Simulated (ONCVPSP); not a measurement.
# Ac: generating and testing an ONCV potential

Aim: build the potential from the settings below, then test how well it stands in for the atom: other configurations, scattering, ghost states and the plane-wave cutoff that it needs.

Method: ONCVPSP 4.0.1, PBEsol, scalar-relativistic.

## 1. The atom and the settings

The settings as typed:

| Quantity | Value |
| --- | --- |
| element | actinium (Ac, Z = 89) |
| type | optimised norm-conserving Vanderbilt (ONCV) |
| frozen core | [Xe] 4f14 5d10 |
| valence charge | 11 |
| reference configuration | 6s2 6p6 6d1 7s2 |
| partial waves | 6s+7s: rc 2.90 bohr, ncon 5, nbas 9, qcut 3.6 1/bohr, 3 projectors, debl 3.2 Ha; 6p: rc 2.10 bohr, ncon 3, nbas 6, qcut 4.8 1/bohr, 1 projector; 6d: rc 3.45 bohr, ncon 4, nbas 9, qcut 2.7 1/bohr, 2 projectors, debl 1 Ha; f scattering state at 0.27 Ha: rc 3.25 bohr, ncon 4, nbas 8, qcut 3.8 1/bohr, 3 projectors, debl 1.7 Ha |
| local potential | polynomial inside 1.95 bohr (lpopt 5, dvloc0 0 Ha) |
| core correction | Teter function, fcfact 5.75, rcfact 1.6 |

The nodes and maxima of the atom's own shells, from an earlier all-electron run, set the scale for the radii.

All-electron outer shells of the reference configuration (PBEsol, scalar-relativistic, ld1.x):

```csv
shell,level (eV),outermost node (bohr),outermost maximum (bohr)
5d,-80.10,0.45,0.86
6s,-40.65,0.83,1.45
6p,-20.14,0.95,1.75
7s,-3.97,1.90,3.76
6d,-2.27,1.17,2.65
7p,-1.16,2.40,5.20
```

## 2. Generation

Contents of Ac.dat:

```
# ATOM AND REFERENCE CONFIGURATION
# atsym  z   nc   nv     iexc    psfile
  Ac 89.00   13    4  -116133      upf
#
#   n    l    f
    1    0    2.00
    2    0    2.00
    2    1    6.00
    3    0    2.00
    3    1    6.00
    3    2   10.00
    4    0    2.00
    4    1    6.00
    4    2   10.00
    4    3   14.00
    5    0    2.00
    5    1    6.00
    5    2   10.00
    6    0    2.00
    6    1    6.00
    6    2    1.00
    7    0    2.00
#
# PSEUDOPOTENTIAL AND OPTIMIZATION
# lmax
    3
#
#   l,   rc,      ep,       ncon, nbas, qcut
    0    2.90    0.00    5    9    3.60
    1    2.10    0.00    3    6    4.80
    2    3.45    0.00    4    9    2.70
    3    3.25    0.27    4    8    3.80
#
# LOCAL POTENTIAL
# lloc, lpopt,  rc(5),   dvloc0
    4    5    1.95    0.00
#
# VANDERBILT-KLEINMAN-BYLANDER PROJECTORs
# l, nproj, debl
    0    3    3.20
    1    1    0.80
    2    2    1.00
    3    3    1.70
#
# MODEL CORE CHARGE
# icmod, fcfact, rcfact
    3    5.75    1.60
#
# LOG DERIVATIVE ANALYSIS
# epsh1, epsh2, depsh
   -3.00    5.00    0.02
#
# OUTPUT GRID
# rlmax, drl
    6.00    0.01
#
# TEST CONFIGURATIONS
# ncnf
    4
# nvcnf
#   n    l    f
    4
    6    0    2.00
    6    1    6.00
    6    2    1.00
    7    0    1.00
#
    4
    6    0    2.00
    6    1    6.00
    6    2    1.00
    7    0    0.00
#
    4
    6    0    2.00
    6    1    6.00
    6    2    0.00
    7    0    0.00
#
    4
    6    0    2.00
    6    1    5.00
    6    2    1.00
    7    0    2.00
#
```

Command:

```bash
$ oncvpsp.x < Ac.dat > Ac.out
```

The output, Ac.out (without the consistency checks and plot data):

```text
ONCVPSP  (Optimized Norm-Conservinng Vanderbilt PSeudopotential)
scalar-relativistic version 4.0.1

#   n    l    f        energy (Ha)
    1    0    2.00    -3.9354695E+03
    2    0    2.00    -7.2652472E+02
    2    1    6.00    -6.0986953E+02
    3    0    2.00    -1.8116490E+02
    3    1    6.00    -1.4851409E+02
    3    2   10.00    -1.1880359E+02
    4    0    2.00    -4.5000076E+01
    4    1    6.00    -3.4325650E+01
    4    2   10.00    -2.3116362E+01
    4    3   14.00    -1.1053732E+01
    5    0    2.00    -9.6560919E+00
    5    1    6.00    -6.4333917E+00
    5    2   10.00    -2.9436261E+00
    6    0    2.00    -1.4937808E+00
    6    1    6.00    -7.4011725E-01
    6    2    1.00    -8.3420637E-02
    7    0    2.00    -1.4605582E-01

Reference configufation results
  iterations    23
  all-electron total energy (Ha)   -2.56974433D+04

Begin loop to  construct optimized pseudo wave functions
and semi-local pseudopoentials for all angular momenta

   Wellstate for l =  0  n = 10
     eigenvalue =   3.0539
     asymptotic potential =   3.5539
     half-point radius =  5.2083

Calculating optimized projector #   1

 for l=   0

    Fraction of norm inside rc  0.983259
    Optimizing pswf for qcut=   3.60 a_B^-1,  ecut=   6.46 Ha
    Residual kinetic energy error=  2.11D-04 Ha

    Energy error per electron        Cutoff
         Ha          eV             Ha
         0.01000     0.27211        1.95
         0.00100     0.02721        5.14
         0.00010     0.00272       12.60
         0.00001     0.00027       26.40

Calculating optimized projector #   2

 for l=   0

    Fraction of norm inside rc  0.138349
    Optimizing pswf for qcut=   3.60 a_B^-1,  ecut=   6.46 Ha
    Residual kinetic energy error=  2.71D-04 Ha

    Energy error per electron        Cutoff
         Ha          eV             Ha
         0.01000     0.27211        1.78
         0.00100     0.02721        5.19
         0.00010     0.00272       10.20
         0.00001     0.00027       29.68

Calculating optimized projector #   3

 for l=   0

    Fraction of norm inside rc  0.128486
    Optimizing pswf for qcut=   3.60 a_B^-1,  ecut=   6.46 Ha
    Residual kinetic energy error=  2.70D-02 Ha

    Energy error per electron        Cutoff
         Ha          eV             Ha
         0.01000     0.27211        7.39
         0.00100     0.02721       24.96
         0.00010     0.00272       42.38
         0.00001     0.00027       47.24

Calculating optimized projector #   1

 for l=   1

    Fraction of norm inside rc  0.617841
    Optimizing pswf for qcut=   4.81 a_B^-1,  ecut=  11.55 Ha
    Residual kinetic energy error=  1.48D-04 Ha

    Energy error per electron        Cutoff
         Ha          eV             Ha
         0.01000     0.27211        6.77
         0.00100     0.02721        9.56
         0.00010     0.00272       12.99
         0.00001     0.00027       36.45

   Wellstate for l =  2  n =  8
     eigenvalue =   0.9166
     asymptotic potential =   1.4166
     half-point radius =  6.7163

Calculating optimized projector #   1

 for l=   2

    Fraction of norm inside rc  0.553209
    Optimizing pswf for qcut=   2.70 a_B^-1,  ecut=   3.63 Ha
    Residual kinetic energy error=  6.77D-04 Ha

    Energy error per electron        Cutoff
         Ha          eV             Ha
         0.01000     0.27211        2.45
         0.00100     0.02721        3.64
         0.00010     0.00272       10.00
         0.00001     0.00027       24.74

Calculating optimized projector #   2

 for l=   2

    Fraction of norm inside rc  0.194040
    Optimizing pswf for qcut=   2.70 a_B^-1,  ecut=   3.63 Ha
    Residual kinetic energy error=  4.45D-03 Ha

    Energy error per electron        Cutoff
         Ha          eV             Ha
         0.01000     0.27211        3.23
         0.00100     0.02721        4.39
         0.00010     0.00272        9.02
         0.00001     0.00027       20.67

WARNING wellstate: localized bound state found for n= 5 l= 3
WARNING this state with energy  0.00019188
WARNING will be used for the first projector

   Wellstate for l =  3  n =  8
     eigenvalue =   1.7002
     asymptotic potential =   2.2002
     half-point radius =  6.1528

   Wellstate for l =  3  n =  9
     eigenvalue =   3.4002
     asymptotic potential =   3.9002
     half-point radius =  5.3400

Calculating optimized projector #   1

 for l=   3

    Fraction of norm inside rc  0.834552
    Optimizing pswf for qcut=   3.80 a_B^-1,  ecut=   7.23 Ha
    Residual kinetic energy error=  7.87D-03 Ha

    Energy error per electron        Cutoff
         Ha          eV             Ha
         0.01000     0.27211        7.27
         0.00100     0.02721       22.26
         0.00010     0.00272       43.91

Calculating optimized projector #   2

 for l=   3

    Fraction of norm inside rc  0.236851
    Optimizing pswf for qcut=   3.80 a_B^-1,  ecut=   7.23 Ha
    Residual kinetic energy error=  1.47D-01 Ha

    Energy error per electron        Cutoff
         Ha          eV             Ha
         0.01000     0.27211       25.35
         0.00100     0.02721       32.99
         0.00010     0.00272       41.10
         0.00001     0.00027       57.61

Calculating optimized projector #   3

 for l=   3

    Fraction of norm inside rc  0.232488
    Optimizing pswf for qcut=   3.80 a_B^-1,  ecut=   7.23 Ha
    Residual kinetic energy error=  8.16D-01 Ha

    Energy error per electron        Cutoff
         Ha          eV             Ha
         0.01000     0.27211       16.60
         0.00100     0.02721       32.42
         0.00010     0.00272       38.31
         0.00001     0.00027       41.69

Construct Vanderbilt / Kleinmman-Bylander projectors

B matrix Hermiticity error, ll=   0
   1   2    1.1189E-04
   1   3   -4.4214E-04
   2   3    1.2550E-04

  Orthonormal projector coefficients  7.7408E+00  2.6890E+00  5.8177E-01

B matrix Hermiticity error, ll=   2
   1   2   -4.5328E-05

  Orthonormal projector coefficients  5.4975E+00  1.0914E+00

B matrix Hermiticity error, ll=   3
   1   2    1.2493E-04
   1   3   -2.5979E-04
   2   3    1.1217E-04

  Orthonormal projector coefficients -4.8542E+00 -3.0610E+00 -1.2376E+00

Model core correction analysis
  based on d2Exc/dn_idn_j

d2excae - all-electron derivatives

   -2.311554D-02   -1.861756D-02   -4.881990D-03   -1.620801D-03
   -1.861753D-02   -2.023226D-02   -9.508266D-03   -3.407742D-03
   -4.881951D-03   -9.508121D-03   -1.632200D-02   -1.605759D-02
   -1.620743D-03   -3.407307D-03   -1.605302D-02   -2.179172D-02

d2excps - pseudofunction derivatives with no core correction

   -4.031306D-02   -2.327958D-02   -5.680336D-03   -3.518720D-03
   -2.328045D-02   -2.360105D-02   -1.014351D-02   -3.809755D-03
   -5.680427D-03   -1.014332D-02   -1.655713D-02   -1.616250D-02
   -3.519881D-03   -3.809335D-03   -1.615795D-02   -2.198162D-02

rms 2nd derivative error    4.745444E-03

rmatch, rhocmatch    1.4151    2.3303

Teter function model core charge with specified parameters

d2excps - pseudofunction derivatives with core correction

   -1.777640D-02   -1.304132D-02   -3.983827D-03   -1.678304D-03
   -1.304124D-02   -1.552073D-02   -8.286311D-03   -3.310125D-03
   -3.983706D-03   -8.286064D-03   -1.585878D-02   -1.608878D-02
   -1.678236D-03   -3.309803D-03   -1.608429D-02   -2.179726D-02

rms 2nd derivative error    2.712664E-03

Pseudoatom total energy  -30.262631

Diagnostic tests using Vanderbilt-Kleinman-Bylander pseudopotentials
  1 or more projectors used as specified by nproj input data

   l    rcore       rmatch      e in        delta e   norm test  slope test

   0   2.9009457   2.9890247  -1.4937808   0.0000005   1.0001258   1.0001159
   0   2.9009457   2.9890247  -0.1460558   0.0000004   1.0000182   1.0000149
   0   2.9009457   2.9890247   3.0539442   0.0000439   1.0002318   1.0002318

   1   2.1001419   2.1639068  -0.7401172   0.0000241   0.9999988   1.0000773

   2   3.4504921   3.5552566  -0.0834206   0.0000001   1.0000206   1.0000231
   2   3.4504921   3.5552566   0.9165794   0.0000073   1.0001216   1.0001216

   3   3.2501338   3.3488149   0.0001919  -0.0000001   0.9999475   0.9999475
   3   3.2501338   3.3488149   1.7001919   0.0000003   1.0001745   1.0001745
   3   3.2501338   3.3488149   3.4001919   0.0000416   1.0001428   1.0001428

 Testing for bound ghosts
   n   l    E NL Schr. Eq   E Basis Diag.   E Cutoff

   1   0       -1.493780       -1.493780     53.57
   2   0       -0.146055       -0.140922     53.57

   2   1       -0.740093       -0.739953     22.38

   3   2       -0.083421       -0.082683     37.19

 Testing for highly-localized positive-energy ghosts
       l    <radius>/rc     E Basis Diag.   E Cutoff

       0        0.385064        4.524330     53.57  WARNING - GHOST(+)

Test configuration 0

   n   l     f        eae           eps        diff
   1   0  2.0000-3935.46954527
   2   0  2.0000 -726.52471717
   2   1  6.0000 -609.86952548
   3   0  2.0000 -181.16489511
   3   1  6.0000 -148.51408653
   3   2 10.0000 -118.80358663
   4   0  2.0000  -45.00007590
   4   1  6.0000  -34.32564960
   4   2 10.0000  -23.11636200
   4   3 14.0000  -11.05373150
   5   0  2.0000   -9.65609187
   5   1  6.0000   -6.43339171
   5   2 10.0000   -2.94362608
   6   0  2.0000   -1.49378079   -1.49378032    4.64D-07
   6   1  6.0000   -0.74011725   -0.74009318    2.41D-05
   6   2  1.0000   -0.08342064   -0.08342056    7.59D-08
   7   0  2.0000   -0.14605582   -0.14605541    4.12D-07

    Total energies and differences
      AE_ref= -2.56974433D+04  AE_tst= -2.56974433D+04  dif=  0.00D+00
      PS_ref= -3.02626314D+01  PS_tst= -3.02626314D+01  dif=  9.95D-14
      PSP excitation error= -9.95D-14

Test configuration 1

   n   l     f        eae           eps        diff
   1   0  2.0000-3935.68504656
   2   0  2.0000 -726.73965718
   2   1  6.0000 -610.08446339
   3   0  2.0000 -181.37986086
   3   1  6.0000 -148.72905089
   3   2 10.0000 -119.01851887
   4   0  2.0000  -45.21501683
   4   1  6.0000  -34.54057355
   4   2 10.0000  -23.33126348
   4   3 14.0000  -11.26863159
   5   0  2.0000   -9.87072812
   5   1  6.0000   -6.64789949
   5   2 10.0000   -3.15780816
   6   0  2.0000   -1.70698800   -1.70847885   -1.49D-03
   6   1  6.0000   -0.95213444   -0.95198959    1.45D-04
   6   2  1.0000   -0.27475934   -0.27455967    2.00D-04
   7   0  1.0000   -0.32005255   -0.32032318   -2.71D-04

    Total energies and differences
      AE_ref= -2.56974433D+04  AE_tst= -2.56972118D+04  dif=  2.31D-01
      PS_ref= -3.02626314D+01  PS_tst= -3.00310326D+01  dif=  2.32D-01
      PSP excitation error= -1.66D-04

Test configuration 2

   n   l     f        eae           eps        diff
   1   0  2.0000-3935.93592602
   2   0  2.0000 -726.98979109
   2   1  6.0000 -610.33458763
   3   0  2.0000 -181.62997802
   3   1  6.0000 -148.97916289
   3   2 10.0000 -119.26859974
   4   0  2.0000  -45.46502090
   4   1  6.0000  -34.79054155
   4   2 10.0000  -23.58119312
   4   3 14.0000  -11.51855450
   5   0  2.0000  -10.12007483
   5   1  6.0000   -6.89698598
   5   2 10.0000   -3.40630549
   6   0  2.0000   -1.95325664   -1.95737180   -4.12D-03
   6   1  6.0000   -1.19506475   -1.19519132   -1.27D-04
   6   2  1.0000   -0.48996283   -0.49006612   -1.03D-04

    Total energies and differences
      AE_ref= -2.56974433D+04  AE_tst= -2.56967988D+04  dif=  6.44D-01
      PS_ref= -3.02626314D+01  PS_tst= -2.96171528D+01  dif=  6.45D-01
      PSP excitation error= -1.05D-03

Test configuration 3

psatom: WARNING lschvkbb convergence error n,l,iter=   3   2   4
ea(ii),et,emin,emax -9.014851E-02 -9.916336E-02 -9.916336E-02 -9.916336E-02
run_config: WARNING for fully non-local PS atom, stg. 1
 WARNING no output for configuration 4

Test configuration 4

   n   l     f        eae           eps        diff
   1   0  2.0000-3935.85105532
   2   0  2.0000 -726.90271790
   2   1  6.0000 -610.24778130
   3   0  2.0000 -181.54142593
   3   1  6.0000 -148.89062315
   3   2 10.0000 -119.18006783
   4   0  2.0000  -45.37539610
   4   1  6.0000  -34.70080430
   4   2 10.0000  -23.49134131
   4   3 14.0000  -11.42860428
   5   0  2.0000  -10.02761657
   5   1  6.0000   -6.80383501
   5   2 10.0000   -3.31103099
   6   0  2.0000   -1.83506692   -1.83873051   -3.66D-03
   6   1  5.0000   -1.05985883   -1.06251423   -2.66D-03
   6   2  1.0000   -0.33895149   -0.33907894   -1.27D-04
   7   0  2.0000   -0.36371381   -0.36351281    2.01D-04

    Total energies and differences
      AE_ref= -2.56974433D+04  AE_tst= -2.56965484D+04  dif=  8.95D-01
      PS_ref= -3.02626314D+01  PS_tst= -2.93657991D+01  dif=  8.97D-01
      PSP excitation error= -1.97D-03
```

Wall time 7.5 s (1 thread of AMD EPYC 9R14, shared host).

The projector energies used in the f channel were 0.000, 1.700, 3.400 Ha; the program set a typed value aside.

Partial waves on a coarse radial grid (AE all-electron, PS pseudo):

```csv
r (bohr),6p AE,6p PS
0.173,-0.0200,0.0095
0.345,0.2037,0.0403
0.518,-0.3091,0.0986
0.690,-0.4297,0.1878
0.862,-0.1822,0.3060
1.035,0.1741,0.4436
1.208,0.4823,0.5830
1.380,0.6913,0.7040
1.553,0.8053,0.7909
1.725,0.8428,0.8315
1.898,0.8266,0.8239
2.070,0.7769,0.7768
2.242,0.7084,0.7084
2.415,0.6316,0.6316
2.588,0.5538,0.5538
2.760,0.4800,0.4800
2.932,0.4121,0.4121
3.105,0.3508,0.3509
3.278,0.2969,0.2970
3.450,0.2504,0.2504
3.623,0.2101,0.2101
3.795,0.1759,0.1759
3.968,0.1467,0.1467
4.140,0.1222,0.1222
4.312,0.1015,0.1016
4.485,0.0841,0.0841
```

Densities times 4π (e/bohr³); a dash where the program caps the true core:

```
r (bohr)  pseudo valence  true core  model core
   0.173           1.714          –       13.15
   0.518            1.77          –       11.35
   0.862           2.071          –       8.418
   1.208           2.363      7.086       5.303
   1.553           2.159      1.098         2.8
   1.898           1.464     0.1647       1.204
   2.242          0.7852    0.02496      0.4035
   2.588          0.4005   0.003779      0.0948
   2.932          0.2184  0.0005858     0.01252
   3.278          0.1319  9.115e-05   0.0002599
   3.623         0.08734  1.445e-05   0.0002206
   3.968         0.06089  2.292e-06   0.0002021
   4.312         0.04336  3.742e-07   2.385e-05
```

## 3. The configuration tests of the same run

1 test gave no usable energy difference (6s2 6p6 6d0 7s0).

Energies count from the reference configuration 6s2 6p6 6d1 7s2; the error is all-electron less pseudo.

```tsv
valence configuration	charge	ΔE all-electron (eV)	error AE − PS (meV)
6s2 6p6 6d1 7s1	+1	6.298	-4.5
6s2 6p6 6d1 7s0	+2	17.536	-29
6s2 6p5 6d1 7s2	+1	24.350	-54
```

## 4. Scattering by logarithmic derivatives

Taken from the files of the generation run. The phase is arctan(r·R′/R) of the radial function R, unwrapped, with energies in Ha. A pole is an energy at which the radial function vanishes at the test radius. The pseudo phase is shifted by a multiple of π to meet the all-electron one at the reference energy. Levels narrower than the energy grid can be missing from the poles. The last column is the largest difference on the grid between −0.5 and +0.5 Ha.

| channel | radius (bohr) | reference (Ha) | poles AE | poles PS | window around the reference with phases within 0.05 rad (Ha) | largest difference near zero (rad) |
| --- | --- | --- | --- | --- | --- | --- |
| s | 2.94 | -0.15 | -1.43, 1.68 | -1.43, 1.68, 4.48 | below 4.3 | 0.000 |
| p | 2.13 | -0.74 | 0.58 | 0.41, 2.54 | below 0.7 | 0.021 |
| d | 3.49 | -0.08 | -2.94, 0.27, 2.45 | 0.27, 2.48 | -2.9 to 3.4 | 0.000 |
| f | 3.29 | 0.00 | 0.09, 1.74, 4.54 | 0.09, 1.74, 4.52 | below 0.5 | 0.019 |

Phases (rad) along the scan:

```
E (Ha)    p AE    p PS    s AE     s PS
 -2.98   1.231   1.224   1.380    1.380
 -2.54   1.153   1.144   1.350    1.350
 -2.10   1.005   0.992   1.290    1.290
 -1.66   0.643   0.620   0.849    0.849
 -1.22  -0.321  -0.337  -1.747   -1.747
 -0.78  -1.087  -1.087  -1.921   -1.922
 -0.34  -1.359  -1.362  -2.272   -2.272
  0.10  -1.486  -1.499  -3.643   -3.643
  0.54  -1.565  -1.599  -4.392   -4.393
  0.98  -1.627  -1.727  -4.583   -4.583
  1.42  -1.686  -2.363  -4.673   -4.674
  1.86  -1.754  -4.479  -4.736   -4.737
  2.30  -1.852  -4.665  -4.798   -4.798
  2.74  -2.035  -4.744  -4.885   -4.885
  3.18  -2.523  -4.807  -5.101   -5.101
  3.62  -3.634  -4.878  -6.492   -6.516
  4.06  -4.215  -4.989  -7.523   -7.545
  4.50  -4.418  -5.236  -7.693   -7.938
  4.94  -4.515  -6.119  -7.762  -10.880
```

## 5. Plane-wave cutoff and ghosts

Read off the output, the cutoffs (Ha) at which the residual kinetic energy of the hardest occupied pseudo-wave falls to 1 and 0.1 mHa per electron: 9.6 Ha and 13 Ha.

The program's own ghost test: no bound ghost flagged; GHOST(+) flagged for s at 123.1 eV.

Cutoff (Ha) at which the first wave of each channel reaches a given error (Ha per electron):

```
  error     s     p     d     f
1.0e-02   2.0   6.8   2.4   7.3
3.2e-03   4.1   8.4   3.0  11.5
1.0e-03   5.1   9.6   3.6  22.3
3.2e-04   6.1  11.0   4.4  26.0
1.0e-04  12.6  13.0  10.0  43.9
```

## 6. Results

```
                                                quantity                                           value
  cutoffs for 1 and 0.1 mHa per electron, occupied waves                                9.6 Ha and 13 Ha
                                            bound ghosts                                      none found
                                          GHOST(+) flags                                     s at 123 eV
                            largest test error (AE − PS)  -54 meV, for 6s2 6p5 6d1 7s2 (1 test unsolved)
largest phase difference near zero energy, channels read                                       0.021 rad
 rms error of d²Exc/dn², without and with the model core                               4.75 and 2.71 mHa
                 projector energies reset by the program                       f: 0.000, 1.700, 3.400 Ha
```

What this shows: The worst unpolarised test, 6s2 6p5 6d1 7s2, is off by 54 meV on 24.4 eV; by total energies transferability rates as fair where solved. Of the tests 1 gave no usable energy difference, which is a warning in itself. By its cutoff, 9.6 Ha for the looser tolerance, it is soft on the atom at that tolerance. At the looser tolerance the 6p wave is the slowest; 7s needs 5 Ha. That counts occupied waves only; other projectors can need more. The program's ghost test flags no bound state. The program also flags highly localised states, GHOST(+) (s). These are tests on the free atom; a crystal test is still owed.
